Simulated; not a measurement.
# PtS2: the cost of one run

Computed with an electronic-structure code (DFT PBE+D3(BJ), scalar-relativistic, plane waves, PAW, unless a step's input says otherwise).

17 further runs of the same task are left out: 17 set aside as unsound or not needed. Runs told in other sessions of the task aren't counted.

## Step 1: The structure to begin with

The structure is hexagonal, space group P-6m2 (No. 187). The conventional cell has a = 3.543 Å, b = 3.543 Å, c = 32.000 Å, α = 90.00°, β = 90.00°, γ = 120.00°. Pt (site symmetry -6m2) has 6 S at 2.44 Å in its first shell of neighbours. Around S (site symmetry 3m) lie 3 Pt at 2.44 Å.

As a file:

```cif
data_structure
_symmetry_space_group_name_H-M 'P 1'
_symmetry_Int_Tables_number 1
_cell_length_a 3.5430
_cell_length_b 3.5430
_cell_length_c 32.0000
_cell_angle_alpha 90.000
_cell_angle_beta 90.000
_cell_angle_gamma 120.000
_cell_volume 347.87
loop_
_atom_site_label
_atom_site_type_symbol
_atom_site_fract_x
_atom_site_fract_y
_atom_site_fract_z
_atom_site_occupancy
Pt1 Pt 0.00000 0.00000 0.50000 1
S1 S 0.33333 0.66667 0.54141 1
S2 S 0.33333 0.66667 0.45859 1
```

This is the geometry of the first run shown, built on a cell relaxed beforehand with the same method.

## Step 2: What is varied

Atoms count from 1 in the order of the input.

The lattice constant and the thickness of a sheet are varied, nothing relaxed.

First coordinate, lattice constant a of the sheet (both vectors scaled alike): 7 values from 3.257 to 3.600 Å. Second coordinate, thickness: height of S2 above S3, all heights scaled alike: 7 values from 2.650 to 3.019 Å.

Nothing else is relaxed. Points are written as (first, second).

## Step 3: Grid point (3.543 Å, 2.650 Å)

The sheet is isolated along c: the input cuts the Coulomb interaction between periodic copies.

File input.yaml:

```yaml
crystal:
  lattice:
    - [3.543, 0.0, 0.0]
    - [-1.7715, 3.0683280056, 0.0]
    - [0.0, 0.0, 32.0]
  atoms:
    - { symbol: Pt, position: [0.0, 0.0, 0.5] }
    - { symbol: S, position: [0.3333333333, 0.6666666667, 0.54140625] }
    - { symbol: S, position: [0.3333333333, 0.6666666667, 0.45859375] }
  periodic: [true, true, false]
basis:
  ecutwfc: 420
kpoints:
  mp_grid: { grid: [15, 15, 1] }
hamiltonian:
  xc: pbe
  pseudopotentials: { kind: paw, paw: { folder: soft_1 } }
  dispersion: d3bj
scf:
  occupations: { method: gaussian, width: 0.1 }
output:
  forces: true
  stress: true
  eigenvalues: true
```

Command:

```console
dft run input.yaml --threads 1 --pin off --max-ram 3072MiB --backend cpu --events-out ev --progress --plain --runs-dir out
```

Q: Estimate wall time and peak memory on 1 thread of Intel Xeon 6975P-C (Granite Rapids), shared host.

About 10 s, with a peak of 0.55 GiB.
